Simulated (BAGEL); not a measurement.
# C2H8BN (SMILES BN(C)C): HF/STO-3G (density fitting with cc-pvqz-jkfit)

Aim: the vertical ionisation energy of C2H8BN at HF/STO-3G (density fitting with cc-pvqz-jkfit), from 2 runs. 

The calculation is run with BAGEL 1.2.2.

## (1) The structure to begin with

The species is C2H8BN (12 atoms), meant as a singlet with charge 0. SMILES: `BN(C)C`. Geometry: relaxed at PBE0-D4/def2-TZVP.

Bond lengths: B1–N2 1.385 Å, N2–C3 1.445 Å, N2–C4 1.445 Å, B1–H5 1.198 Å, B1–H6 1.198 Å, C3–H7 1.096 Å, C3–H8 1.088 Å, C3–H9 1.096 Å, C4–H10 1.096 Å, C4–H11 1.088 Å, C4–H12 1.096 Å. Some angles: B1–N2–C3 123.4°, B1–N2–C4 123.4°, C3–N2–C4 113.1°, N2–B1–H5 118.9°, N2–B1–H6 118.9°, N2–C3–H7 110.9°, N2–C3–H8 109.9°, N2–C3–H9 110.9°, N2–C4–H10 110.9°, N2–C4–H11 109.9°.

## (2) A single-point energy at HF/STO-3G (density fitting with cc-pvqz-jkfit)

Contents of job.json:

```json
{ "bagel": [

{
  "title": "molecule",
  "basis": "sto-3g",
  "df_basis": "cc-pvqz-jkfit",
  "angstrom": true,
  "geometry": [
    { "atom": "B", "xyz": [      -0.114400,       1.570600,       0.019700 ] },
    { "atom": "N", "xyz": [      -0.008500,       0.190000,       0.004900 ] },
    { "atom": "C", "xyz": [      -0.578000,      -0.663300,       1.022900 ] },
    { "atom": "C", "xyz": [       0.682700,      -0.544600,      -1.030100 ] },
    { "atom": "H", "xyz": [       0.389000,       2.200100,      -0.866100 ] },
    { "atom": "H", "xyz": [      -0.706400,       2.097000,       0.918000 ] },
    { "atom": "H", "xyz": [      -1.301000,      -1.362400,       0.586800 ] },
    { "atom": "H", "xyz": [      -1.083500,      -0.057600,       1.772800 ] },
    { "atom": "H", "xyz": [       0.201000,      -1.257500,       1.514800 ] },
    { "atom": "H", "xyz": [       0.002400,      -1.239300,      -1.536500 ] },
    { "atom": "H", "xyz": [       1.089600,       0.147000,      -1.765500 ] },
    { "atom": "H", "xyz": [       1.504000,      -1.135200,      -0.607700 ] }
  ]
},

{ "title": "hf" },

{ "title": "print", "file": "orbitals.molden", "orbitals": true }

]}
```

Command:

```console
$ BAGEL_NUM_THREADS=1 BAGEL job.json > job.out
```

The log of the run:

```text
* using 1 threads per process

  ===============================================================
  ===============================================================

  *** Geometry ***

  { "atom" : "B", "xyz" : [     -0.216185,      2.968004,      0.037228 ] },
  { "atom" : "N", "xyz" : [     -0.016063,      0.359048,      0.009260 ] },
  { "atom" : "C", "xyz" : [     -1.092262,     -1.253455,      1.933001 ] },
  { "atom" : "C", "xyz" : [      1.290116,     -1.029145,     -1.946607 ] },
  { "atom" : "H", "xyz" : [      0.735103,      4.157586,     -1.636692 ] },
  { "atom" : "H", "xyz" : [     -1.334903,      3.962756,      1.734769 ] },
  { "atom" : "H", "xyz" : [     -2.458534,     -2.574563,      1.108891 ] },
  { "atom" : "H", "xyz" : [     -2.047518,     -0.108848,      3.350106 ] },
  { "atom" : "H", "xyz" : [      0.379835,     -2.376331,      2.862557 ] },
  { "atom" : "H", "xyz" : [      0.004535,     -2.341938,     -2.903564 ] },
  { "atom" : "H", "xyz" : [      2.059046,      0.277790,     -3.336311 ] },
  { "atom" : "H", "xyz" : [      2.842148,     -2.145217,     -1.148387 ] },

  Number of auxiliary basis functions:      832

  Since a DF basis is specified, we compute 2- and 3-index integrals:
    o Being stored without compression. Storage requirement is 0.005 GB

  Number of basis functions:       28
  Number of electrons      :       32

    * METHOD: MOLECULE                             0.87

  *** RHF ***

  === Nuclear Repulsion ===
   121.9334609583

      * DIIS with orbital gradients will be used.

  === RHF iteration (sto-3g) ===
      0       -157.58045164          0.01045852           0.04
      1       -157.61637638          0.00255118           0.04
      2       -157.61857221          0.00066462           0.04
      3       -157.61872162          0.00011611           0.04
      4       -157.61872584          0.00004581           0.04
      5       -157.61872684          0.00000891           0.04
      6       -157.61872688          0.00000189           0.04
      7       -157.61872689          0.00000026           0.04
      8       -157.61872689          0.00000005           0.04
      9       -157.61872689          0.00000001           0.04
     10       -157.61872689          0.00000000           0.04
    * SCF iteration converged.

    * Permanent dipole moment:
           (   -0.050623,     0.660537,     0.007085) a.u.

    * METHOD: HF                                   0.54

    * METHOD: PRINT                                0.00

  ===============================================================
```

It took 1.7 s on 1 thread of Intel Xeon Platinum 8259CL at 2.50GHz (Skylake/Cascade Lake), shared host; peak memory 0.081 GiB.

## (3) The doublet cation, same level

Contents of input.json:

```json
{ "bagel": [

{
  "title": "molecule",
  "basis": "sto-3g",
  "df_basis": "cc-pvqz-jkfit",
  "angstrom": "true",
  "geometry": [
    { "atom": "B", "xyz": [      -0.114400,       1.570600,       0.019700 ] },
    { "atom": "N", "xyz": [      -0.008500,       0.190000,       0.004900 ] },
    { "atom": "C", "xyz": [      -0.578000,      -0.663300,       1.022900 ] },
    { "atom": "C", "xyz": [       0.682700,      -0.544600,      -1.030100 ] },
    { "atom": "H", "xyz": [       0.389000,       2.200100,      -0.866100 ] },
    { "atom": "H", "xyz": [      -0.706400,       2.097000,       0.918000 ] },
    { "atom": "H", "xyz": [      -1.301000,      -1.362400,       0.586800 ] },
    { "atom": "H", "xyz": [      -1.083500,      -0.057600,       1.772800 ] },
    { "atom": "H", "xyz": [       0.201000,      -1.257500,       1.514800 ] },
    { "atom": "H", "xyz": [       0.002400,      -1.239300,      -1.536500 ] },
    { "atom": "H", "xyz": [       1.089600,       0.147000,      -1.765500 ] },
    { "atom": "H", "xyz": [       1.504000,      -1.135200,      -0.607700 ] }
  ]
},

{
  "title": "uhf",
  "charge": 1,
  "nopen": 1
},

{
  "title": "print",
  "file": "orbitals.molden",
  "orbitals": "true"
}

]}
```

Command:

```console
$ BAGEL_NUM_THREADS=1 BAGEL input.json > input.out
```

The log of the run:

```text
* using 1 threads per process

  ===============================================================
  ===============================================================

  *** Geometry ***

  { "atom" : "B", "xyz" : [     -0.216185,      2.968004,      0.037228 ] },
  { "atom" : "N", "xyz" : [     -0.016063,      0.359048,      0.009260 ] },
  { "atom" : "C", "xyz" : [     -1.092262,     -1.253455,      1.933001 ] },
  { "atom" : "C", "xyz" : [      1.290116,     -1.029145,     -1.946607 ] },
  { "atom" : "H", "xyz" : [      0.735103,      4.157586,     -1.636692 ] },
  { "atom" : "H", "xyz" : [     -1.334903,      3.962756,      1.734769 ] },
  { "atom" : "H", "xyz" : [     -2.458534,     -2.574563,      1.108891 ] },
  { "atom" : "H", "xyz" : [     -2.047518,     -0.108848,      3.350106 ] },
  { "atom" : "H", "xyz" : [      0.379835,     -2.376331,      2.862557 ] },
  { "atom" : "H", "xyz" : [      0.004535,     -2.341938,     -2.903564 ] },
  { "atom" : "H", "xyz" : [      2.059046,      0.277790,     -3.336311 ] },
  { "atom" : "H", "xyz" : [      2.842148,     -2.145217,     -1.148387 ] },

  Number of auxiliary basis functions:      832

  Since a DF basis is specified, we compute 2- and 3-index integrals:
    o Being stored without compression. Storage requirement is 0.005 GB

  Number of basis functions:       28
  Number of electrons      :       32

    * METHOD: MOLECULE                             0.86

  *** Open-shell HF ***

  === Nuclear Repulsion ===
   121.9334609583

      * DIIS with orbital gradients will be used.

  === UHF iteration (sto-3g) ===
      0       -157.25496956          0.03504301           0.07
      1       -157.35317630          0.01054463           0.07
      2       -157.36410529          0.00415970           0.07
      3       -157.36625997          0.00192625           0.07
      4       -157.36719253          0.00039680           0.07
      5       -157.36725688          0.00007122           0.07
      6       -157.36726489          0.00001001           0.07
      7       -157.36726679          0.00000382           0.07
      8       -157.36726754          0.00000257           0.07
      9       -157.36726796          0.00000100           0.07
     10       -157.36726798          0.00000032           0.08
     11       -157.36726798          0.00000013           0.09
     12       -157.36726798          0.00000003           0.08
     13       -157.36726798          0.00000001           0.09
    * SCF iteration converged.

    * S^2 (UHF) is 0.7612

    * Permanent dipole moment:
           (   -0.019165,     0.251271,     0.002739) a.u.

    * METHOD: UHF                                  1.19

    * METHOD: PRINT                                0.00

  ===============================================================
```

It took 2.3 s on 1 thread of Intel Xeon Platinum 8259CL at 2.50GHz (Skylake/Cascade Lake), shared host; peak memory 0.081 GiB.

## (4) Summary of results

Level: HF/STO-3G (density fitting with cc-pvqz-jkfit).

| quantity | value |
| --- | --- |
| singlet C2H8BN: total energy | -157.61873 Eh |
| singlet C2H8BN: dipole moment | 1.68 D |
| singlet C2H8BN: HOMO energy | -8.81 eV |
| singlet C2H8BN: LUMO energy | 9.07 eV |
| singlet C2H8BN: HOMO–LUMO gap | 17.88 eV |
| doublet cation: total energy | -157.36727 Eh |
| doublet cation: ⟨S²⟩ | 0.761 |
| vertical ionisation energy (to the doublet cation) | 6.843 eV |

In words: Removing an electron at fixed nuclei costs 6.84 eV (660 kJ/mol). −ε(HOMO) before ionisation, 8.81 eV, is 1.97 eV above this ionisation energy. In a minimal basis such a difference can be off by several eV, whatever the method.
